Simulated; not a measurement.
Crystal: GdO.

```
CELL_PARAMETERS angstrom
2.80181 0.00000 0.00000
0.00000 2.80181 0.00000
0.00000 0.00000 2.80181
ATOMIC_POSITIONS crystal
Gd 0.00000 0.00000 0.00000
O 0.50000 0.50000 0.50000
```

The cell comes from a database or a generator and needn't be the stable form of this composition.

Base run:

| Quantity | Value |
| --- | --- |
| Program | unnamed code |
| Functional | r2SCAN |
| Potentials or basis | built-in PAW |
| Cutoff | 500 eV (not typed: the program's choice for these potentials) |
| k mesh | 9 × 9 × 9 |
| Occupations | fermi-dirac, width 0.05 eV |
| Spin | collinear spin, ferromagnetic start |
| Starting moments | [7.0, 0.0] μB |
| Hubbard terms | Gd f U = 6 eV |

Its results: band gap on the k mesh none (metal or under the smearing width); pressure 53.6 GPa; net moment 7.60 μB per cell; site moments Gd +7.19; O -0.02 μB.

Q: The run is repeated on the same cell with these changes: hubbard terms from Gd f U = 6 eV to Gd f U = 8 eV. What comes out?

A: Band gap on the k mesh none (metal or under the smearing width); pressure 54.5 GPa; net moment 7.60 μB per cell; site moments Gd +7.19; O -0.02 μB.

Caveats: the magnetic or orbital state may not be the lowest; the pressure on the cell as given is tens of GPa; spin-orbit coupling is left out, which moves the levels of the heavy elements; a cell with one magnetic atom can't hold antiferromagnetic order, which such compounds often take; the PAW data sets come from PBE, with cores solved anew for the run's functional, which leaves a small shift of forces and pressure.

Time and hardware: of two timed runs behind this (inputs of 2 atoms), the shorter took 7.9 s of wall time and the longer 8.1 s, on 2 threads of Arm Neoverse V2. Launch command: `dft run input.yaml --threads 2 --pin off --max-ram 5632MiB --backend cpu --events-out ev --progress --plain --runs-dir out`. The hosts were shared, so the times are rough. The program was a development build.
